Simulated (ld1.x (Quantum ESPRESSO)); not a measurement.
**Tm: related potentials compared**

One potential is built and tested. Then a few of its settings are changed, to learn what that costs or gains.

The numbers are computed with ld1.x (Quantum ESPRESSO) 7.5 (LDA (PZ), fully relativistic, spin-unpolarised reference atom).

1 further run of the same task is left out (set aside as unsound or not needed).

## Step 1: Starting point

The settings as typed:

| Item | Value |
| --- | --- |
| element | thulium (Tm, Z = 69) |
| type | PAW |
| frozen core | [Kr] |
| valence charge | 33 |
| reference configuration | 4d10 4f13 5s2 5p6 5d0 6s1.5 6p0.5 |
| partial waves | 5s (bound): rcut 1.60, rcutus 1.80 bohr; 6s (bound): rcut 1.60, rcutus 1.80 bohr; 5p (bound): rcut 2.10, rcutus 2.80 bohr; 6p (bound): rcut 2.10, rcutus 2.80 bohr; 4d (bound): rcut 0.95, rcutus 1.15 bohr; 5d (bound, empty): rcut 0.95, rcutus 1.15 bohr; 4f (bound): rcut 1.30, rcutus 1.40 bohr; 4f channel at 0.05 Ry: rcut 1.30, rcutus 1.40 bohr |
| local potential | all-electron potential smoothed inside 0.95 bohr (lloc = -1) |
| core correction | Bessel-smoothed model core inside 0.80 bohr |
| augmentation charge | PSQ, inside the norm-conserving radii |

The nodes and maxima of the atom's own shells, from an earlier all-electron run, set the scale for the radii.

All-electron outer shells of the reference configuration (LDA (PZ), scalar-relativistic, ld1.x):

```json
{"shell": "4s", "level (eV)": "-442.61", "outermost node (bohr)": "0.26", "outermost maximum (bohr)": "0.46"}
{"shell": "4p", "level (eV)": "-326.47", "outermost node (bohr)": "0.26", "outermost maximum (bohr)": "0.49"}
{"shell": "4d", "level (eV)": "-172.25", "outermost node (bohr)": "0.24", "outermost maximum (bohr)": "0.50"}
{"shell": "5s", "level (eV)": "-54.37", "outermost node (bohr)": "0.59", "outermost maximum (bohr)": "1.10"}
{"shell": "5p", "level (eV)": "-27.87", "outermost node (bohr)": "0.64", "outermost maximum (bohr)": "1.26"}
{"shell": "6s", "level (eV)": "-4.52", "outermost node (bohr)": "1.49", "outermost maximum (bohr)": "3.21"}
{"shell": "4f", "level (eV)": "-4.12", "outermost node (bohr)": "–", "outermost maximum (bohr)": "0.49"}
{"shell": "6p", "level (eV)": "-1.55", "outermost node (bohr)": "1.83", "outermost maximum (bohr)": "4.61"}
{"shell": "5d", "level (eV)": "-1.53", "outermost node (bohr)": "0.72", "outermost maximum (bohr)": "2.07"}
```

## Step 2: The first potential

Input file Tm.in:

```
 &input
   title='Tm', zed=69., rel=2, dft='PZ', iswitch=3,
   config='[Xe] 4f13 5d0 6s1.5 6p0.5', rel_dist='average',
   nld=7, rlderiv=3.05, eminld=-15.0, emaxld=5.0, deld=0.04
 /
 &inputp
   pseudotype=3, lpaw=.true., tm=.true., lloc=-1, rcloc=0.95,
   nlcc=.true., new_core_ps=.true., rcore=0.80,
   which_augfun='PSQ', rmatch_augfun_nc=.true.,
   file_pseudopw='Tm.UPF', file_wfcaegen='ae.wfc', file_wfcncgen='nc.wfc', file_beta='beta', file_chi='chi', file_wfcusgen='us.wfc'
 /
8
5S  1  0   2.00   0.00  1.60  1.80  0.0
6S  2  0   1.50   0.00  1.60  1.80  0.0
5P  2  1   6.00   0.00  2.10  2.80  0.0
6P  3  1   0.50   0.00  2.10  2.80  0.0
4D  3  2  10.00   0.00  0.95  1.15  0.0
5D  4  2   0.00   0.00  0.95  1.15  0.0
4F  4  3  13.00   0.00  1.30  1.40  0.0
4F  4  3   0.00   0.05  1.30  1.40  0.0
 &test
   configts(1)='4d10 4f13 5s2 5p6 5d0 6s1.5 6p0.5'
 /
```

Command:

```bash
$ ld1.x < Tm.in > Tm.out
```

Output in Tm.out (without the banner and most projector matrices):

```text
     Program LD1 v.7.5
 state nlj           4           3   2.5000000000000000       not converged
 state nlj           4           3   3.5000000000000000       not converged
 state nlj           4           3   2.5000000000000000       not converged
 state nlj           4           3   3.5000000000000000       not converged
 state nlj           5           2   1.5000000000000000       not converged
 state nlj           5           2   2.5000000000000000       not converged
 classical turning point too close to mesh           5           2           2
 classical turning point too close to mesh           5           2          -3
 classical turning point too close to mesh           6           1           1
 classical turning point too close to mesh           6           1          -2
 classical turning point too close to mesh           4           3           3
 classical turning point too close to mesh           4           3          -4
 classical turning point too close to mesh           5           2           2
 classical turning point too close to mesh           5           2          -3
     --------------------------- All-electron run ----------------------------

     Tm
     dirac relativistic calculation

     atomic number is 69.00
     dft =PZ   lsd =0 sic =0 latt =0  beta=0.20 tr2=1.0E-14
     Exchange-correlation= PZ
                           (   1   1   0   0   0   0   0)
     mesh =1269 r(mesh) = 101.07810 a.u. xmin = -7.00 dx = 0.01250
     1 Ry =  13.60569312 eV, c = 137.03599908

     n l j   nl                  e(Ry)          e(Ha)          e(eV)
     Spin orbit split results
     1 0 0.5 1S 1( 2.00)     -4348.7345     -2174.3672    -59167.5465
     2 0 0.5 2S 1( 2.00)      -733.4030      -366.7015     -9978.4558
     2 1 0.5 2P 1( 2.00)      -699.2563      -349.6281     -9513.8661
     2 1 1.5 2P 1( 4.00)      -627.2903      -313.6451     -8534.7192
     3 0 0.5 3S 1( 2.00)      -164.8279       -82.4140     -2242.5980
     3 1 0.5 3P 1( 2.00)      -149.7777       -74.8889     -2037.8297
     3 1 1.5 3P 1( 4.00)      -134.5866       -67.2933     -1831.1437
     4 0 0.5 4S 1( 2.00)       -32.4718       -16.2359      -441.8014
     4 1 0.5 4P 1( 2.00)       -26.4226       -13.2113      -359.4978
     4 1 1.5 4P 1( 4.00)       -22.9782       -11.4891      -312.6348
     3 2 1.5 3D 1( 4.00)      -108.8334       -54.4167     -1480.7537
     3 2 2.5 3D 1( 6.00)      -105.5106       -52.7553     -1435.5442
     5 0 0.5 5S 1( 2.00)        -3.9880        -1.9940       -54.2596
     5 1 0.5 5P 1( 2.00)        -2.3516        -1.1758       -31.9946
     5 1 1.5 5P 1( 4.00)        -1.9276        -0.9638       -26.2259
     4 2 1.5 4D 1( 4.00)       -13.0114        -6.5057      -177.0295
     4 2 2.5 4D 1( 6.00)       -12.3849        -6.1924      -168.5048
     4 3 2.5 4F 1( 5.57)        -0.3516        -0.1758        -4.7842
     4 3 3.5 4F 1( 7.43)        -0.2635        -0.1317        -3.5848
     5 2 1.5 5D 1( 0.00)        -0.1223        -0.0612        -1.6642
     5 2 2.5 5D 1( 0.00)        -0.1064        -0.0532        -1.4479
     6 0 0.5 6S 1( 1.50)        -0.3319        -0.1659        -4.5152
     6 1 0.5 6P 1( 0.17)        -0.1284        -0.0642        -1.7469
     6 1 1.5 6P 1( 0.33)        -0.1080        -0.0540        -1.4695
     Averaged results
     1 0     1S 1( 2.00)     -4348.7345     -2174.3672    -59167.5465
     2 0     2S 1( 2.00)      -733.4030      -366.7015     -9978.4558
     2 1     2P 1( 6.00)      -651.2790      -325.6395     -8861.1015
     3 0     3S 1( 2.00)      -164.8279       -82.4140     -2242.5980
     3 1     3P 1( 6.00)      -139.6503       -69.8251     -1900.0390
     4 0     4S 1( 2.00)       -32.4718       -16.2359      -441.8014
     4 1     4P 1( 6.00)       -24.1264       -12.0632      -328.2558
     3 2     3D 1(10.00)      -106.8397       -53.4198     -1453.6280
     5 0     5S 1( 2.00)        -3.9880        -1.9940       -54.2596
     5 1     5P 1( 6.00)        -2.0689        -1.0344       -28.1488
     4 2     4D 1(10.00)       -12.6355        -6.3177      -171.9146
     4 3     4F 1(13.00)        -0.3013        -0.1506        -4.0988
     5 2     5D 1( 0.00)        -0.1128        -0.0564        -1.5344
     6 0     6S 1( 1.50)        -0.3319        -0.1659        -4.5152
     6 1     6P 1( 0.50)        -0.1148        -0.0574        -1.5620

     final scf error:  1.9E-15 reached in  36 iterations

     Etot =  -27147.296211 Ry,  -13573.648105 Ha, -369357.781359 eV

     Ekin =   30058.923719 Ry,   15029.461859 Ha,  408972.491726 eV
     Encl =  -67310.177318 Ry,  -33655.088659 Ha, -915801.616641 eV
     Eh   =   10660.613440 Ry,    5330.306720 Ha,  145045.034968 eV
     Exc  =    -556.656052 Ry,    -278.328026 Ha,   -7573.691412 eV

     normalization and overlap integrals

     s(1S/1S) =  1.000000  <r> =   0.0200  <r2> =    0.0005  r(max) =   0.0126
     s(2S/2S) =  1.000000  <r> =   0.0843  <r2> =    0.0085  r(max) =   0.0718
     s(2P/2P) =  1.000000  <r> =   0.0701  <r2> =    0.0061  r(max) =   0.0545
     s(2P/2P) =  1.000000  <r> =   0.0775  <r2> =    0.0073  r(max) =   0.0603
     s(3S/3S) =  1.000000  <r> =   0.2207  <r2> =    0.0558  r(max) =   0.2026
     s(3P/3P) =  1.000000  <r> =   0.2104  <r2> =    0.0515  r(max) =   0.1903
     s(3P/3P) =  1.000000  <r> =   0.2243  <r2> =    0.0584  r(max) =   0.2051
     s(4S/4S) =  1.000000  <r> =   0.4980  <r2> =    0.2804  r(max) =   0.4623
     s(4P/4P) =  1.000000  <r> =   0.5063  <r2> =    0.2922  r(max) =   0.4681
     s(4P/4P) =  1.000000  <r> =   0.5385  <r2> =    0.3303  r(max) =   0.4921
     s(3D/3D) =  1.000000  <r> =   0.1974  <r2> =    0.0458  r(max) =   0.1618
     s(3D/3D) =  1.000000  <r> =   0.2017  <r2> =    0.0477  r(max) =   0.1638
     s(5S/5S) =  1.000000  <r> =   1.2306  <r2> =    1.7090  r(max) =   1.0952
     s(5P/5P) =  1.000000  <r> =   1.3929  <r2> =    2.2157  r(max) =   1.1953
     s(5P/5P) =  1.000000  <r> =   1.5114  <r2> =    2.6137  r(max) =   1.2884
     s(4D/4D) =  1.000000  <r> =   0.5653  <r2> =    0.3716  r(max) =   0.4983
     s(4D/4D) =  1.000000  <r> =   0.5768  <r2> =    0.3867  r(max) =   0.5045
     s(4F/4F) =  1.000000  <r> =   0.7969  <r2> =    0.8848  r(max) =   0.4921
     s(4F/4F) =  1.000000  <r> =   0.8212  <r2> =    0.9572  r(max) =   0.4983
     s(5D/5D) =  1.000000  <r> =   3.2700  <r2> =   13.8492  r(max) =   2.0206
     s(5D/5D) =  1.000000  <r> =   3.4732  <r2> =   15.6690  r(max) =   2.1242
     s(6S/6S) =  1.000000  <r> =   3.8602  <r2> =   17.0243  r(max) =   3.2088
     s(6P/6P) =  1.000000  <r> =   5.3355  <r2> =   32.9495  r(max) =   4.3314
     s(6P/6P) =  1.000000  <r> =   5.7819  <r2> =   38.6314  r(max) =   4.7275

     ------------------------ End of All-electron run ------------------------

     --------------------- Generating PAW atomic setup --------------------

      Generating local potential from pseudized AE potential:
      Matching radius rcloc =   0.9500

      Local pseudo, rcloc= 0.943 Estimated cut-off energy=    27.99 Ry

      Computing core charge for nlcc:

       r > 0.80 : true rho core
      Core charge pseudized with two Bessel functions
      Integrated core pseudo-charge :  11.00

     Fully relativistic calculation: |psi|^2

     Wfc 5S LC norm =  0.99968584 SC norm =  0.00031415 missing  0.00000001
     Speed at rcutus      0.625 a.u.,  v/c =  0.004562,  (v/c)^2 = -0.00002082

     Wfc 6S LC norm =  0.99996938 SC norm =  0.00002875 missing  0.00000187
     Speed at rcutus      0.316 a.u.,  v/c =  0.002309,  (v/c)^2 =  0.00000533

     Wfc 5P LC norm =  0.99975601 SC norm =  0.00024396 missing  0.00000003
     Speed at rcutus      0.224 a.u.,  v/c =  0.001638,  (v/c)^2 = -0.00000268

     Wfc 5P LC norm =  0.99979209 SC norm =  0.00020773 missing  0.00000018
     Speed at rcutus      0.245 a.u.,  v/c =  0.001788,  (v/c)^2 = -0.00000320

     Wfc 6P LC norm =  0.99998488 SC norm =  0.00001472 missing  0.00000040
     Speed at rcutus      0.305 a.u.,  v/c =  0.002228,  (v/c)^2 =  0.00000496

     Wfc 6P LC norm =  0.99998702 SC norm =  0.00001071 missing  0.00000226
     Speed at rcutus      0.250 a.u.,  v/c =  0.001826,  (v/c)^2 =  0.00000333

     Wfc 4D LC norm =  0.99884251 SC norm =  0.00115749 missing  0.00000000
     Speed at rcutus      0.703 a.u.,  v/c =  0.005128,  (v/c)^2 = -0.00002629

     Wfc 4D LC norm =  0.99887983 SC norm =  0.00112017 missing  0.00000000
     Speed at rcutus      0.702 a.u.,  v/c =  0.005119,  (v/c)^2 = -0.00002621

     Wfc 5D LC norm =  0.99995007 SC norm =  0.00004977 missing  0.00000016
     Speed at rcutus      1.045 a.u.,  v/c =  0.007629,  (v/c)^2 =  0.00005820

     Wfc 5D LC norm =  0.99995563 SC norm =  0.00004048 missing  0.00000389
     Speed at rcutus      0.953 a.u.,  v/c =  0.006953,  (v/c)^2 =  0.00004834

     Wfc 4F LC norm =  0.99932641 SC norm =  0.00067359 missing  0.00000000
     Speed at rcutus      0.964 a.u.,  v/c =  0.007035,  (v/c)^2 =  0.00004949

     Wfc 4F LC norm =  0.99934673 SC norm =  0.00065315 missing  0.00000013
     Speed at rcutus      0.997 a.u.,  v/c =  0.007276,  (v/c)^2 =  0.00005294
      Wfc-us  5S rcutus= 1.806  Estimated cut-off energy=    16.44 Ry
      Wfc-us  6S rcutus= 1.806  Estimated cut-off energy=    32.07 Ry
      Wfc-us  5P rcutus= 2.832  Estimated cut-off energy=    11.06 Ry
      Wfc-us  5P rcutus= 2.832  Estimated cut-off energy=    10.89 Ry
      Wfc-us  6P rcutus= 2.832  Estimated cut-off energy=    20.79 Ry
      Wfc-us  6P rcutus= 2.832  Estimated cut-off energy=    20.50 Ry
      Wfc-us  4D rcutus= 1.151  Estimated cut-off energy=    94.88 Ry
      Wfc-us  4D rcutus= 1.151  Estimated cut-off energy=    94.60 Ry
      Wfc-us  5D rcutus= 1.151  Estimated cut-off energy=    77.74 Ry
      Wfc-us  5D rcutus= 1.151  Estimated cut-off energy=    77.29 Ry
      Wfc-us  4F rcutus= 1.406  Estimated cut-off energy=    80.74 Ry
      Wfc-us  4F rcutus= 1.406  Estimated cut-off energy=    80.60 Ry
      Wfc-us  4F rcutus= 1.406  Estimated cut-off energy=    90.17 Ry
      Wfc-us  4F rcutus= 1.406  Estimated cut-off energy=    86.59 Ry

     Required augmentation: PSQ   radius:    2.800000

     Q pseudized with Bessel functions
     Expected ecutrho=    1138.0741 due to l1=  3   l2=  3

     Estimated PAW energy =-1651.293128 Ryd

     The PAW screened D coefficients
    23.95592     8.82389     0.00000     0.00000     0.00000     0.00000
     0.00000     0.00000     0.00000     0.00000     0.00000     0.00000
     0.00000     0.00000
     8.82389     3.25763     0.00000     0.00000     0.00000     0.00000
     0.00000     0.00000     0.00000     0.00000     0.00000     0.00000
     0.00000     0.00000
     0.00000     0.00000    -0.92176     0.00000     1.82566     0.00000
     0.00000     0.00000     0.00000     0.00000     0.00000     0.00000
     0.00000     0.00000
     0.00000     0.00000     0.00000    -0.14054     0.00000     1.61961
     0.00000     0.00000     0.00000     0.00000     0.00000     0.00000
     0.00000     0.00000
     0.00000     0.00000     1.82566     0.00000     2.70747     0.00000
     0.00000     0.00000     0.00000     0.00000     0.00000     0.00000
     0.00000     0.00000
     0.00000     0.00000     0.00000     1.61961     0.00000     1.76741
     0.00000     0.00000     0.00000     0.00000     0.00000     0.00000
     0.00000     0.00000
     0.00000     0.00000     0.00000     0.00000     0.00000     0.00000
   -11.65279     0.00000    -0.86929     0.00000     0.00000     0.00000
     0.00000     0.00000
     0.00000     0.00000     0.00000     0.00000     0.00000     0.00000
     0.00000   -10.90539     0.00000    -0.81800     0.00000     0.00000
     0.00000     0.00000
     0.00000     0.00000     0.00000     0.00000     0.00000     0.00000
    -0.86929     0.00000     0.15634     0.00000     0.00000     0.00000
     0.00000     0.00000
     0.00000     0.00000     0.00000     0.00000     0.00000     0.00000
     0.00000    -0.81800     0.00000     0.12103     0.00000     0.00000
     0.00000     0.00000
     0.00000     0.00000     0.00000     0.00000     0.00000     0.00000
     0.00000     0.00000     0.00000     0.00000    -1.46041     0.00000
    -0.70371     0.00000
     0.00000     0.00000     0.00000     0.00000     0.00000     0.00000
     0.00000     0.00000     0.00000     0.00000     0.00000    -1.39289
     0.00000    -0.68685
     0.00000     0.00000     0.00000     0.00000     0.00000     0.00000
     0.00000     0.00000     0.00000     0.00000    -0.70371     0.00000
    -0.33249     0.00000
     0.00000     0.00000     0.00000     0.00000     0.00000     0.00000
     0.00000     0.00000     0.00000     0.00000     0.00000    -0.68685
     0.00000    -0.33390

     The PAW descreened D coefficients (US)
     2.65699     0.55561     0.00000     0.00000     0.00000     0.00000
     0.00000     0.00000     0.00000     0.00000     0.00000     0.00000
     0.00000     0.00000
     0.55561     0.48205     0.00000     0.00000     0.00000     0.00000
     0.00000     0.00000     0.00000     0.00000     0.00000     0.00000
     0.00000     0.00000
     0.00000     0.00000     8.53213     0.00000     2.25075     0.00000
     0.00000     0.00000     0.00000     0.00000     0.00000     0.00000
     0.00000     0.00000
     0.00000     0.00000     0.00000     5.45909     0.00000     1.62539
     0.00000     0.00000     0.00000     0.00000     0.00000     0.00000
     0.00000     0.00000
     0.00000     0.00000     2.25075     0.00000    -7.09560     0.00000
     0.00000     0.00000     0.00000     0.00000     0.00000     0.00000
     0.00000     0.00000
     0.00000     0.00000     0.00000     1.62539     0.00000   -15.89709
     0.00000     0.00000     0.00000     0.00000     0.00000     0.00000
     0.00000     0.00000
     0.00000     0.00000     0.00000     0.00000     0.00000     0.00000
    20.32984     0.00000     4.54249     0.00000     0.00000     0.00000
     0.00000     0.00000
     0.00000     0.00000     0.00000     0.00000     0.00000     0.00000
     0.00000    19.64402     0.00000     4.19948     0.00000     0.00000
     0.00000     0.00000
     0.00000     0.00000     0.00000     0.00000     0.00000     0.00000
     4.54249     0.00000     0.92642     0.00000     0.00000     0.00000
     0.00000     0.00000
     0.00000     0.00000     0.00000     0.00000     0.00000     0.00000
     0.00000     4.19948     0.00000     0.82505     0.00000     0.00000
     0.00000     0.00000
     0.00000     0.00000     0.00000     0.00000     0.00000     0.00000
     0.00000     0.00000     0.00000     0.00000    13.64765     0.00000
    13.07123     0.00000
     0.00000     0.00000     0.00000     0.00000     0.00000     0.00000
     0.00000     0.00000     0.00000     0.00000     0.00000    21.79385
     0.00000    13.02157
     0.00000     0.00000     0.00000     0.00000     0.00000     0.00000
     0.00000     0.00000     0.00000     0.00000    13.07123     0.00000
     7.47363     0.00000
     0.00000     0.00000     0.00000     0.00000     0.00000     0.00000
     0.00000     0.00000     0.00000     0.00000     0.00000    13.02157
     0.00000     7.30141

     ------------------- End of pseudopotential generation -------------------

 state nlj           4           3   2.5000000000000000       not converged
 state nlj           4           3   3.5000000000000000       not converged
 state nlj           4           3   2.5000000000000000       not converged
 state nlj           4           3   3.5000000000000000       not converged
 state nlj           5           2   1.5000000000000000       not converged
 state nlj           5           2   2.5000000000000000       not converged
 classical turning point too close to mesh           5           2           2
 classical turning point too close to mesh           5           2          -3
 classical turning point too close to mesh           6           1           1
 classical turning point too close to mesh           6           1          -2
 classical turning point too close to mesh           4           3           3
 classical turning point too close to mesh           4           3          -4
 classical turning point too close to mesh           5           2           2
 classical turning point too close to mesh           5           2          -3
     [... the all-electron block is printed once more ...]


     Computing logarithmic derivative in   3.03334

       Warning: n=4, l=2 expected 1 nodes, found 0
       Setting wfc to zero for this iteration
       (This warning will only be printed once per wavefunction)

       Zero norm: self consistency problem; state:  8 (l=  2, j=1.5)
     Computing logarithmic derivative in   3.03334
     Computing the partial wave expansion
     R is outside the sphere for l=    0 j= 0.50
     R is outside the sphere for l=    0 j= 0.50
     R is outside the sphere for l=    1 j= 0.50
     R is outside the sphere for l=    1 j= 0.50
     R is outside the sphere for l=    1 j= 1.50
     R is outside the sphere for l=    1 j= 1.50
     R is outside the sphere for l=    2 j= 1.50
     R is outside the sphere for l=    2 j= 1.50
     R is outside the sphere for l=    2 j= 2.50
     R is outside the sphere for l=    2 j= 2.50
     R is outside the sphere for l=    3 j= 2.50
     R is outside the sphere for l=    3 j= 2.50
     R is outside the sphere for l=    3 j= 3.50
     R is outside the sphere for l=    3 j= 3.50

     ---------------------- Testing the pseudopotential ----------------------

     Tm
     dirac relativistic calculation

     atomic number is 69.00   valence charge is 33.00
     dft = SLA  PZ   NOGX NOGC   lsd =0 sic =0 latt =0  beta=0.20 tr2=1.0E-14
     mesh =1269 r(mesh) = 101.07810 xmin = -7.00 dx = 0.01250

     n l  j  nl             e AE (Ry)       e PS (Ry)    De AE-PS (Ry)
     3 2 1.5 4D   1( 4.00)      -13.01142      -13.01142       -0.00000
     3 2 2.5 4D   1( 6.00)      -12.38487      -12.38487        0.00000
     4 3 2.5 4F   1( 5.57)       -0.35163       -0.35163       -0.00000
     4 3 3.5 4F   1( 7.43)       -0.26348       -0.26349        0.00001
     1 0 0.5 5S   1( 2.00)       -3.98800       -3.98801        0.00000
     2 1 0.5 5P   1( 2.00)       -2.35156       -2.35157        0.00000
     2 1 1.5 5P   1( 4.00)       -1.92757       -1.92757        0.00000
     4 2 1.5 5D   1( 0.00)       -0.12231       -0.12231        0.00000
     4 2 2.5 5D   1( 0.00)       -0.10642       -0.10642       -0.00001
     2 0 0.5 6S   1( 1.50)       -0.33186       -0.33186       -0.00000
     3 1 0.5 6P   1( 0.17)       -0.12839       -0.12839       -0.00000
     3 1 1.5 6P   1( 0.33)       -0.10801       -0.10801        0.00000

     eps = 2.0E-16  iter =  8

     Etot =  -27147.296211 Ry,  -13573.648105 Ha, -369357.781359 eV
     Etotps = -1651.293099 Ry,    -825.646550 Ha,  -22466.987166 eV

     Ekin =    1674.483141 Ry,     837.241570 Ha,   22782.503751 eV
     Encl =   -3840.458750 Ry,   -1920.229375 Ha,  -52252.103199 eV
     Ehrt =    1071.338571 Ry,     535.669286 Ha,   14576.303831 eV
     Ecxc =    -556.656062 Ry,    -278.328031 Ha,   -7573.691549 eV
     (Ecc =     -34.362547 Ry,     -17.181274 Ha,    -467.526272 eV)

     ---------------------- End of pseudopotential test ----------------------
```

It took 11 s on 1 thread, shared host. This counts the later configuration tests of the new file too.

(Part 1 of 3 ends here.)
